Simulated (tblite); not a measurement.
# C7H14GeO: the cost of one run

Programs: PySCF 2.14.0 with density-fitted response routines of our own, and tblite 0.8.0. All values are computed, except where a source is named. Atoms count from 0 throughout.

## (1) The starting structure

23 atoms, charge 0, multiplicity 1; geometry from: UFF geometry.

Bonds of the start (Å): C0–C1 1.51, C0–H10 1.11, C0–H11 1.12, C0–H9 1.11, C1–C2 1.53, C1–H12 1.11, C1–H13 1.12, C2–C3 1.49, C2–Ge8 1.93, C2–H14 1.12, C3–C4 1.34, C3–H15 1.08, C4–C5 1.50, C4–H16 1.08, C5–Ge8 1.92, C5–H17 1.11, C5–O6 1.41, C7–H18 1.11, C7–H19 1.11, C7–H20 1.11, Ge8–H21 1.55, Ge8–H22 1.56, O6–C7 1.42.

## (2) GFN2-xTB relaxation, conformer 1

What the job is given:

```
{"job": {"xc": "GFN2-xTB", "basis": "xTB", "kind": "relax"}, "charge": 0, "multiplicity": 1}
C     -3.270800     0.515900     0.509900
C     -2.188000    -0.519100     0.284400
C     -1.135300    -0.066400    -0.736500
C     -0.201100    -1.173100    -1.084800
C      1.109100    -1.025500    -0.831500
C      1.593600     0.263200    -0.241800
O      2.155400     0.036000     1.036000
C      3.553100    -0.163500     0.939900
Ge     0.010600     1.327200    -0.041600
H     -3.798100     0.741600    -0.443500
H     -2.858200     1.454600     0.924800
H     -4.031600     0.121300     1.231600
H     -2.671500    -1.457800    -0.053700
H     -1.682800    -0.747300     1.261700
H     -1.643600     0.295700    -1.668600
H     -0.574000    -2.099900    -1.504400
H      1.810100    -1.814300    -1.079300
H      2.281600     0.785300    -0.944700
H      3.787700    -1.003900     0.251500
H      4.062100     0.765700     0.613000
H      3.938900    -0.426200     1.942000
H      0.028000     2.566800    -0.978500
H     -0.279900     1.650600     1.460000
```

Started as:

```bash
$ OMP_NUM_THREADS=1 python ens_run.py task.json out
```

The driver reads the study from task.json and runs its stages one after another.

**Question.** How long does this first job take on 1 thread of AMD EPYC 7B13, shared host?

About 2.2 s.
